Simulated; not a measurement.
# PBE/def2-SVP (core potential) run of WH2O4 (tungstic acid)

What is the energy change on altering one bond length of WH2O4 (tungstic acid) at PBE/def2-SVP (core potential)? 

The calculation is run with an electronic-structure code.

**1. The system as given**

WH2O4 has 7 atoms, charge 0, and is taken as a singlet. As SMILES, `[O]=[W](=[O])([OH])[OH]`. The coordinates come from a PBE0-D4/def2-TZVP relaxation. This is one conformer, not always the lowest.

Bond lengths: O1–W2 1.704 Å, W2–O3 1.704 Å, W2–O4 1.881 Å, W2–O5 1.881 Å, O4–H6 0.960 Å, O5–H7 0.960 Å. Angles: O1–W2–O3 108.9°, O1–W2–O4 109.9°, O1–W2–O5 108.7°, O3–W2–O4 108.7°, O3–W2–O5 109.9°, O4–W2–O5 110.7°, W2–O4–H6 125.0°, W2–O5–H7 125.0°.

**2. The energy at PBE/def2-SVP (core potential)**

File job.yaml:

```yaml
basis:
  gaussian: {orbitals: def2-SVP}
crystal:
  periodic: [false, false, false]
  atoms:
    - symbol: O
      position_ang: [-1.405490, 1.320440, 0.101460]
    - symbol: W
      position_ang: [-0.074460, 0.262990, 0.223380]
    - symbol: O
      position_ang: [0.838560, 0.682730, 1.599940]
    - symbol: O
      position_ang: [-0.678990, -1.507810, 0.417510]
    - symbol: O
      position_ang: [0.980910, 0.441080, -1.323670]
    - symbol: H
      position_ang: [-1.588940, -1.793310, 0.309900]
    - symbol: H
      position_ang: [1.928400, 0.593870, -1.328530]
hamiltonian: {xc: {name: PBE}}
accuracy: high
output: {orbitals: {seedname: orbitals}}
```

Launch:

```bash
$ dft run job.yaml --threads 1 --pin off --max-ram 3480MiB --events-out events.jsonl --progress --plain --runs-dir runs
```

Log:

```text
Warning: RAYON_NUM_THREADS=1 ignored (pool sized by the plan → 1); use --threads N
Functional definition: PBE
  name "PBE"
  parameter kappa = 0.804
  parameter beta = 0.06672455060314922
  exchange = pbe_x(kappa = kappa, mu = beta*pi^2/3)
  correlation = pbe_c(beta = beta)
2166 factors; integrals over basis functions are off by at most 3.3e-9 eV
mean field evaluation 1: about -10014.1445 eV, gradient 1.2e2 eV
mean field evaluation 2: about -9707.5960 eV, gradient 3.4e2 eV
mean field evaluation 4: about -10036.6561 eV, gradient 2.9e1 eV
mean field evaluation 8: about -10038.3868 eV, gradient 5.2e-1 eV
mean field evaluation 16: about -10038.3900 eV, gradient 1.2e-4 eV
mean field -10038.38998659 eV, -368.9040277419 hartree, gradient 5.6e-8 eV, S^2 0.000000; 0 other end points of the search recorded, 0 dependent functions left out
reference -10038.38999175 eV, -368.9040279317 hartree; 24, 24 occupied and 74, 74 virtual orbitals, 2166 factors
Total energy: -10038.38999175 eV, -368.9040279317 hartree
```

Wall time 9.3 s (1 thread of Arm Neoverse V1, shared host); peak memory 0.28 GiB.

**3. The distorted shape, same level**

File in.yaml:

```yaml
crystal:
  periodic: [false, false, false]
  atoms:
    - {symbol: O, position_ang: [-1.862011, 1.110565, -0.586837]}
    - {symbol: W, position_ang: [-0.530981, 0.053115, -0.464917]}
    - {symbol: O, position_ang: [0.838560, 0.682730, 1.599940]}
    - {symbol: O, position_ang: [-1.135511, -1.717685, -0.270787]}
    - {symbol: O, position_ang: [0.524389, 0.231205, -2.011967]}
    - {symbol: H, position_ang: [-2.045461, -2.003185, -0.378397]}
    - {symbol: H, position_ang: [1.471879, 0.383995, -2.016827]}
basis:
  gaussian:
    orbitals: def2-SVP
hamiltonian:
  xc: {name: PBE}
accuracy: high
output: {orbitals: {seedname: orbitals}}
```

Launch:

```bash
$ dft run in.yaml --threads 1 --pin off --max-ram 3480MiB --events-out events.jsonl --progress --plain --runs-dir runs
```

Log:

```text
Warning: RAYON_NUM_THREADS=1 ignored (pool sized by the plan → 1); use --threads N
[... 6 set-up lines as earlier in the session ...]
2146 factors; integrals over basis functions are off by at most 1.3e-8 eV
mean field evaluation 1: about -9993.3652 eV, gradient 1.3e2 eV
mean field evaluation 2: about -9460.8066 eV, gradient 3.5e2 eV
mean field evaluation 4: about -9867.1910 eV, gradient 1.9e2 eV
mean field evaluation 8: about -10033.0805 eV, gradient 2.6e0 eV
mean field evaluation 16: about -10033.2131 eV, gradient 1.4e-8 eV
mean field evaluation 32: about -10032.0765 eV, gradient 3.5e0 eV
mean field -10033.21308612 eV, -368.7137801589 hartree, gradient 1.6e-8 eV, S^2 0.000000; 3 other end points of the search recorded, 0 dependent functions left out
reference -10033.21309138 eV, -368.7137803520 hartree; 24, 24 occupied and 74, 74 virtual orbitals, 2146 factors
Total energy: -10033.21309138 eV, -368.7137803520 hartree
```

Wall time 12 s (1 thread of Arm Neoverse V1, shared host); peak memory 0.27 GiB.

**4. Outcome**

Level: PBE/def2-SVP (core potential).

| quantity | value |
| --- | --- |
| first shape: total energy | -368.90403 Eh |
| first shape: HOMO energy | -7.17 eV |
| first shape: LUMO energy | -2.19 eV |
| first shape: HOMO–LUMO gap | 4.98 eV |
| distorted shape: total energy | -368.71378 Eh |
| distorted shape: HOMO energy | -5.09 eV |
| distorted shape: LUMO energy | -4.04 eV |
| distorted shape: HOMO–LUMO gap | 1.05 eV |
| energy change with the W2–O3 bond stretched from 1.704 to 2.556 Å | 5.177 eV |

What this shows: With the W2–O3 bond stretched from 1.704 to 2.556 Å the energy rises by 5.18 eV (499 kJ/mol). The first shape isn't relaxed at this level, so the change isn't measured from a minimum. A restricted reference can't describe the breaking bond well at this length.
